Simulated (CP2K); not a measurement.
# MNDO run of BH3S3 (SMILES SB(S)S)

What is the energy difference between two shapes of BH3S3 at MNDO? 

The calculation is run with CP2K 2026.2.

2 further runs of the same task are left out: 2 set aside as unsound or not needed.

## (1) The molecule

BH3S3: 7 atoms, total charge 0, spin state singlet. SMILES: `SB(S)S`. The shape is that of a PBE0-D4/def2-TZVP optimisation.

Bond lengths: S1–B2 1.806 Å, B2–S3 1.803 Å, B2–S4 1.801 Å, S1–H5 1.343 Å, S3–H6 1.341 Å, S4–H7 1.342 Å. Angles: S1–B2–S3 115.1°, S1–B2–S4 118.6°, S3–B2–S4 126.3°, B2–S1–H5 97.0°, B2–S3–H6 97.7°, B2–S4–H7 98.6°.

## (2) Energy and gradient at MNDO

The input, job.inp:

```
&GLOBAL
  PROJECT job
  RUN_TYPE ENERGY_FORCE
  PRINT_LEVEL MEDIUM
&END GLOBAL

&FORCE_EVAL
  METHOD QS
  &DFT
    &QS
      METHOD MNDO
      EPS_DEFAULT 1.0E-10
      &SE
        &COULOMB
          CUTOFF [angstrom] 50
          RC_RANGE [angstrom] 0
        &END COULOMB
        &EXCHANGE
          CUTOFF [angstrom] 50
          RC_RANGE [angstrom] 0
        &END EXCHANGE
      &END SE
    &END QS
    &POISSON
      PERIODIC NONE
      POISSON_SOLVER ANALYTIC
    &END POISSON
    &SCF
      SCF_GUESS ATOMIC
      EPS_SCF 1.0E-07
      MAX_SCF 100
      &DIAGONALIZATION
        ALGORITHM STANDARD
      &END DIAGONALIZATION
      &MIXING
        METHOD DIRECT_P_MIXING
        ALPHA 0.4
      &END MIXING
    &END SCF
    &PRINT
      &MOMENTS
        PERIODIC F
        REFERENCE COM
        MAX_MOMENT 1
      &END MOMENTS
      &MO ON
        ENERGIES T
        OCCUPATION_NUMBERS T
        NDIGITS 6
        &EACH
          QS_SCF 0
        &END EACH
        ADD_LAST NUMERIC
      &END MO
      &HIRSHFELD OFF
      &END HIRSHFELD
    &END PRINT
  &END DFT
  &SUBSYS
    &CELL
      ABC 15.3 14.7 15.2
      PERIODIC NONE
    &END CELL
    &COORD
      SCALED T
      S    0.41128431   0.58297279   0.51858553
      B    0.49861765   0.50159184   0.50458553
      S    0.54996405   0.46434694   0.60511184
      S    0.52640850   0.46539456   0.39488816
      H    0.39161765   0.59260544   0.43296711
      H    0.60838235   0.40739456   0.56909868
      H    0.59145425   0.40778231   0.41507237
    &END COORD
  &END SUBSYS
  &PRINT
    &FORCES ON
    &END FORCES
  &END PRINT
&END FORCE_EVAL
```

The run is started by

```bash
$ OMP_NUM_THREADS=1 cp2k.psmp job.inp > job.out
```

Output, shortened:

```text
CP2K| version string:                                       CP2K version 2026.2
[...]
 GLOBAL| Method name                                                        CP2K
[...]
 GLOBAL| Run type                                                   ENERGY_FORCE
[...]
                             - Atoms:                                          7
[...]
                             - Spherical basis functions:                     19
[...]
 Number of electrons:                                                         24
[...]
     1 P_Mix/Diag. 0.40E+00    0.0     0.85747954       -25.4925636312 -2.55E+01
[...]
    21 DIIS/Diag.  0.33E-07    0.0     0.00000005       -29.4277112914 -1.07E-14
  *** SCF run converged in    21 steps ***
  Core-core repulsion energy [eV]:                           1198.62504182593216
  Core Hamiltonian energy [eV]:                             -1270.81352616540676
  Two-electron integral energy [eV]:                        -1457.16052726324369
  Electronic energy [eV]:                                   -1999.39378979702860
  Total energy [eV]:                                         -800.76874797109656
  Atomic reference energy [eV]:                               799.37265449936467
  Heat of formation [kcal/mol]:                               -32.19468283345339
[...]
 SE_DIPOLE| Moment [Debye]         -1.13892323       1.10137869       1.05499623
 SE_DIPOLE| Derivative [a.u.]       0.00000000       0.00000000       0.00000000
 ENERGY| Total FORCE_EVAL ( QS ) energy [hartree]            -29.427711291432907
 FORCES| Atomic forces [hartree/bohr]
 FORCES|   Atom     x               y               z               |f|
 FORCES|      1  4.05411700E-02 -3.89371750E-02 -3.43442519E-02   6.58727386E-02
 FORCES|      2 -1.14747854E-02  1.10364558E-02  1.03486320E-02   1.89886346E-02
 FORCES|      3 -8.18037801E-03  1.35514232E-03 -6.24311113E-02   6.29793510E-02
 FORCES|      4  7.69547609E-03 -1.15943982E-03  5.91877319E-02   5.96971713E-02
 FORCES|      5  5.47286849E-04  1.74379236E-03  2.34811679E-02   2.35521884E-02
 FORCES|      6 -1.26804201E-02  1.24959103E-02  1.44300851E-02   2.29165483E-02
 FORCES|      7 -1.64483493E-02  1.34653140E-02 -1.06722537E-02   2.37857074E-02
 FORCES| Sum     2.77555756E-17 -4.16333634E-16  4.16333634E-17
 FORCES| Total atomic force                                       4.19329708E-16
[...]
```

Wall time 0.4 s (1 thread of Arm Neoverse N1, shared host); peak memory 0.14 GiB.

## (3) The distorted shape at the same level

The input, run.inp:

```
&FORCE_EVAL
  METHOD QS
  &DFT
    &QS
      METHOD MNDO
      EPS_DEFAULT 1.0E-10
      &SE
        &COULOMB
          CUTOFF [angstrom] 50
          RC_RANGE [angstrom] 0
        &END COULOMB
        &EXCHANGE
          CUTOFF [angstrom] 50
          RC_RANGE [angstrom] 0
        &END EXCHANGE
      &END SE
    &END QS
    &POISSON
      PERIODIC NONE
      POISSON_SOLVER ANALYTIC
    &END POISSON
    &SCF
      SCF_GUESS ATOMIC
      EPS_SCF 1.0E-07
      MAX_SCF 100
      &DIAGONALIZATION
        ALGORITHM STANDARD
      &END DIAGONALIZATION
      &MIXING
        METHOD DIRECT_P_MIXING
        ALPHA 0.4
      &END MIXING
    &END SCF
    &PRINT
      &MOMENTS
        PERIODIC F
        REFERENCE COM
        MAX_MOMENT 1
      &END MOMENTS
      &MO ON
        ENERGIES T
        OCCUPATION_NUMBERS T
        NDIGITS 6
        &EACH
          QS_SCF 0
        &END EACH
        ADD_LAST NUMERIC
      &END MO
      &HIRSHFELD OFF
      &END HIRSHFELD
    &END PRINT
  &END DFT
  &SUBSYS
    &CELL
      ABC 15.4 14.7 15.2
      PERIODIC NONE
    &END CELL
    &COORD
      SCALED T
      S    0.41300792   0.58202289   0.51766303
      B    0.49763253   0.50235752   0.50339842
      S    0.55017058   0.46288990   0.60473382
      S    0.52522617   0.46378895   0.39526618
      H    0.39123104   0.59191350   0.43287414
      H    0.60876896   0.41030126   0.56861500
      H    0.58750422   0.40808650   0.41265217
    &END COORD
  &END SUBSYS
  &PRINT
    &FORCES ON
    &END FORCES
  &END PRINT
&END FORCE_EVAL

&GLOBAL
  PROJECT run
  RUN_TYPE ENERGY_FORCE
  PRINT_LEVEL MEDIUM
&END GLOBAL
```

The run is started by

```bash
$ OMP_NUM_THREADS=1 cp2k.psmp -i run.inp > run.out 2>&1
```

Output, shortened:

```text
CP2K| version string:                                       CP2K version 2026.2
[...]
 GLOBAL| Method name                                                        CP2K
[...]
 GLOBAL| Run type                                                   ENERGY_FORCE
[...]
                             - Atoms:                                          7
[...]
                             - Spherical basis functions:                     19
[...]
 Number of electrons:                                                         24
[...]
     1 P_Mix/Diag. 0.40E+00    0.0     0.85037155       -25.4481711941 -2.54E+01
[...]
    21 DIIS/Diag.  0.45E-07    0.0     0.00000006       -29.4316651228 -1.42E-14
  *** SCF run converged in    21 steps ***
  Core-core repulsion energy [eV]:                           1204.59308058344936
  Core Hamiltonian energy [eV]:                             -1271.14488252510114
  Two-electron integral energy [eV]:                        -1468.64907050373631
  Electronic energy [eV]:                                   -2005.46941777696929
  Total energy [eV]:                                         -800.87633719351982
  Atomic reference energy [eV]:                               799.37265449936467
  Heat of formation [kcal/mol]:                               -34.67574943991795
[...]
 SE_DIPOLE| Moment [Debye]         -0.98573205       0.93391790       1.16442404
 SE_DIPOLE| Derivative [a.u.]       0.00000000       0.00000000       0.00000000
 ENERGY| Total FORCE_EVAL ( QS ) energy [hartree]            -29.431665122777545
 FORCES| Atomic forces [hartree/bohr]
 FORCES|   Atom     x               y               z               |f|
 FORCES|      1  2.97899607E-02 -2.94225399E-02 -2.96343033E-02   5.12963892E-02
 FORCES|      2  3.35091192E-03 -4.21292300E-03  1.98400991E-02   2.05574041E-02
 FORCES|      3 -2.39626628E-02  1.74141563E-02 -5.99484274E-02   6.68676005E-02
 FORCES|      4 -1.56434804E-02  1.97015504E-02  4.39632684E-02   5.06521326E-02
 FORCES|      5  1.01668852E-03  1.63105645E-03  2.08106434E-02   2.08992076E-02
 FORCES|      6 -1.23177935E-03  1.06014582E-03  6.59769259E-03   6.79490522E-03
 FORCES|      7  6.68036131E-03 -6.17144607E-03 -1.62897292E-03   9.23945489E-03
 FORCES| Sum    -3.05311332E-16 -4.02455846E-16  7.35522754E-16
 FORCES| Total atomic force                                       8.92288876E-16
[...]
```

Run time: 0.42 s. Hardware: 1 thread of Arm Neoverse N1, shared host; peak memory 0.14 GiB.

## (4) What came out

Level: MNDO.

| quantity | value |
| --- | --- |
| first shape: total energy | -29.42771 Eh |
| first shape: dipole moment | 1.90 D |
| first shape: HOMO energy | -9.97 eV |
| first shape: heat of formation at this unrelaxed shape | -32.2 kcal/mol |
| first shape: largest force on an atom | 3.387 eV/Å |
| distorted shape: total energy | -29.43167 Eh |
| distorted shape: dipole moment | 1.79 D |
| distorted shape: HOMO energy | -10.00 eV |
| distorted shape: heat of formation at this unrelaxed shape | -34.7 kcal/mol |
| distorted shape: largest force on an atom | 3.438 eV/Å |
| energy change with the atoms displaced | -0.108 eV |

With the atoms displaced the energy falls by 0.11 eV (10.4 kJ/mol). The first shape isn't relaxed at this level, so the change isn't measured from a minimum. The largest force (first shape) is 3.39 eV/Å: the shape isn't a stationary point for this species at this level.
